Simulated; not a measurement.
# FH4NO2Si: molecular dynamics, part 2 of 2

Purpose: to follow the molecule's vibrations and see whether its bonds hold. The start is relaxed first. Runs: 150 steps of 0.5 fs at constant energy (fourth-order Milne integrator), with velocities drawn for 300 K; 150 steps of 1 fs under a Nosé-Hoover thermostat at 400 K. SMILES of the start: N[Si](O)(O)F.

RKS CAM-B3LYP-D4/def2-SVP. The steps go on from the part before.

## Step 10: What the atoms did

One step in 11; energies are changes from step 0:

```tsv
time (fs)	T (K)	potential energy change (meV/atom)	conserved energy change (meV/atom)
0.0	400	0.0	0.00
11.0	79	34.5	2.15
22.0	303	10.8	0.51
33.0	179	23.8	0.68
44.0	198	24.3	2.10
55.0	234	20.6	0.96
66.0	212	25.5	2.00
77.0	110	37.6	2.35
88.0	311	18.3	1.06
99.0	195	33.8	2.73
110.0	326	22.6	1.49
121.0	272	30.5	1.77
132.0	257	35.2	2.24
143.0	363	25.5	1.12
150.0	361	28.6	2.62
```

time (fs), T (K) and a bar:
```
      0.0        400 ##############################
      7.0        132 ##
     13.0        223 ############
     20.0        234 #############
     26.0        217 ###########
     33.0        179 #######
     39.0        246 ##############
     46.0        269 ################
     52.0        137 ###
     59.0        286 ##################
     65.0        199 #########
     72.0        206 ##########
     78.0        110 
     85.0        264 ################
     91.0        189 ########
     98.0        214 ###########
    104.0        301 ####################
    111.0        220 ###########
    117.0        287 ##################
    124.0        244 ##############
    130.0        331 #######################
    137.0        251 ###############
    143.0        363 ##########################
    150.0        361 ##########################
```

Maxima of the velocity power spectrum (cm⁻¹, relative height; resolution about 440 cm⁻¹): 280 (41), 830 (86), 3950 (100).

## Step 11: Positions and forces

Positions (Å) and forces (eV/Å):

```xyz
9
time_fs=19.0 T=203 dE=0.2001
Si   -0.170   -0.079    0.138    0.462    0.128   -0.327
N     0.146   -0.112    1.820   -0.592   -0.893   -0.416
H    -0.370   -0.731    2.447    0.122    0.029   -0.359
H     0.319    0.750    2.284    0.279    0.895    0.385
O     1.199   -0.061   -0.810   -1.943    2.034    0.307
H     1.719   -0.823   -0.806    1.470   -2.024    0.023
O    -1.006    1.265   -0.341    1.132    0.739   -1.918
H    -0.639    1.697   -1.196   -0.959   -1.215    2.167
F    -0.954   -1.461   -0.194    0.029    0.308    0.139
9
time_fs=38.0 T=274 dE=0.1323
Si   -0.156   -0.084    0.139   -0.624    0.367   -0.329
N     0.103   -0.084    1.789   -0.290   -1.528    0.410
H    -0.253   -0.846    2.360    0.068   -0.019   -0.159
H     0.203    0.725    2.340    0.218    1.334    0.606
O     1.147   -0.063   -0.810    1.860   -1.046   -0.899
H     1.706   -0.870   -0.895   -0.644    0.977    0.150
O    -0.965    1.255   -0.326   -0.211    0.624   -0.296
H    -0.659    1.773   -1.093   -0.146   -0.570    0.446
F    -0.932   -1.458   -0.184   -0.231   -0.139    0.070
9
time_fs=56.0 T=200 dE=0.2208
Si   -0.148   -0.074    0.130    0.413   -0.344    0.244
N     0.034   -0.097    1.837    0.045   -0.638   -1.153
H    -0.022   -0.899    2.453   -0.065   -0.178   -0.308
H     0.118    0.740    2.356    0.153    1.119    0.532
O     1.213   -0.074   -0.890    0.034   -1.677    0.997
H     1.790   -0.904   -0.858   -1.294    1.773   -0.035
O    -0.983    1.292   -0.298    0.245   -1.145    1.289
H    -0.741    1.519   -1.178    0.202    0.661   -1.420
F    -0.941   -1.468   -0.167    0.267    0.430   -0.145
9
time_fs=75.0 T=205 dE=0.2321
Si   -0.122   -0.079    0.129   -1.448    0.580   -0.091
N     0.001   -0.069    1.788    0.319    0.041    0.280
H     0.081   -0.953    2.238    0.001   -0.657    0.619
H     0.142    0.713    2.398    0.094    0.381    0.149
O     1.147   -0.093   -0.847    1.664   -0.240   -0.821
H     1.782   -0.816   -0.830   -0.074    0.077   -0.028
O    -0.936    1.258   -0.284   -0.122   -0.206    2.000
H    -1.141    1.576   -1.128   -0.227    0.518   -1.944
F    -0.924   -1.440   -0.172   -0.207   -0.495   -0.164
9
time_fs=94.0 T=142 dE=0.3419
Si   -0.165   -0.069    0.125    1.210   -0.503    0.634
N     0.054   -0.078    1.840    0.206    1.802   -1.852
H    -0.002   -0.857    2.444   -0.081   -0.939    0.694
H     0.295    0.815    2.281   -0.136   -0.619    0.004
O     1.227   -0.117   -0.860   -2.922    2.461    0.690
H     1.750   -0.870   -0.784    1.481   -2.181    0.222
O    -0.991    1.306   -0.265    0.349   -0.669   -2.882
H    -0.993    1.352   -1.292   -0.100    0.274    2.507
F    -0.930   -1.464   -0.208   -0.007    0.374   -0.015
9
time_fs=112.0 T=224 dE=0.3037
Si   -0.151   -0.077    0.141   -0.905    0.314   -0.351
N     0.129   -0.052    1.796    0.413    0.850   -0.427
H    -0.218   -0.816    2.311   -0.376   -0.818    1.180
H     0.422    0.785    2.305   -0.268   -0.555   -0.110
O     1.169   -0.104   -0.777    0.810    0.641   -0.856
H     1.660   -0.914   -0.755    0.603   -0.665   -0.070
O    -1.005    1.234   -0.303   -0.070    2.150   -2.256
H    -0.882    1.807   -1.151   -0.168   -2.034    2.421
F    -0.942   -1.444   -0.238   -0.040    0.115    0.469
9
time_fs=131.0 T=333 dE=0.2359
Si   -0.172   -0.082    0.134    1.372    0.066    0.404
N     0.178   -0.120    1.824    0.107    0.783   -0.829
H    -0.417   -0.638    2.453   -0.159   -0.053    0.183
H     0.441    0.802    2.197   -0.161   -0.629    0.081
O     1.234   -0.068   -0.786    0.510   -1.473    0.187
H     1.853   -0.874   -0.823   -1.667    1.916    0.296
O    -1.059    1.224   -0.346    0.579   -0.336    0.193
H    -0.569    1.637   -1.061   -0.128    0.444   -0.461
F    -0.975   -1.412   -0.208   -0.453   -0.719   -0.055
9
time_fs=150.0 T=361 dE=0.2576
Si   -0.131   -0.077    0.128   -1.525   -0.292   -0.131
N     0.176   -0.173    1.806   -0.750   -0.079    0.136
H    -0.619   -0.554    2.347    0.705    0.242   -0.256
H     0.619    0.599    2.304   -0.107   -0.172   -0.145
O     1.215    0.009   -0.779    1.121   -1.043    0.038
H     1.866   -0.693   -0.570   -0.345    0.601   -0.295
O    -1.012    1.209   -0.394   -0.684   -2.091    4.418
H    -0.898    1.611   -1.186    0.693    1.824   -3.948
F    -1.040   -1.433   -0.159    0.892    1.008    0.183
```

On run 2: Against a set 400 K the second half averages 271 K with a spread of 65 K; 29 meV/atom has gone into potential energy, and a thermostat that acts over some 100 fs has not made it up in 150 fs. The conserved energy strays from its start by at most 3.10 meV/atom, 13 % of the mean kinetic energy, which is poor: the step of 1 fs is too long for the fastest motion. The bonds all hold.

## Step 12: Results

The summary covers parts 1 to 2.

| quantity | value |
| --- | --- |
| relaxation of the start | 14 moves, 0.701 eV lower |
| run 1: length | 150 steps of 0.5 fs |
| run 1: temperature, first and last step | 300 and 153 K |
| run 1: temperature, second half | mean 142 K, from 99 to 201 K |
| run 1: potential energy, second half | +16 meV/atom from this run's first step |
| run 1: largest change of the total energy | 0.02 meV/atom |
| run 1: bonds formed or broken | 0 |
| run 2: length | 150 steps of 1 fs |
| run 2: temperature, first and last step | 400 and 361 K |
| run 2: temperature, second half | mean 271 K, from 110 to 391 K |
| run 2: potential energy, second half | +29 meV/atom from this run's first step |
| run 2: largest change of the conserved energy | 3.10 meV/atom |
| run 2: bonds formed or broken | 0 |

In words: Mean temperatures of the second halves: 142 K, 271 K. No bond formed or broke in any run. 150 fs on 9 atoms is far too short and small for converged averages. The nuclei move classically, without zero-point motion, which matters most for hydrogen.

Wall-clock times with 9 atoms in the input: CAM-B3LYP-D4/def2-SVP relaxation, 69 s; CAM-B3LYP-D4/def2-SVP dynamics (2 runs), 8.8 to 10 min each. They ran on 2 threads of Intel Xeon Platinum 8259CL (Skylake/Cascade Lake). Launch command: `dft run input.yaml --threads 2 --pin off --max-ram 3072MiB --backend cpu --events-out ev --progress --plain --runs-dir out`. The times give a sense of scale, and aren't a controlled comparison. The hosts were shared with other jobs. The program was a development build.
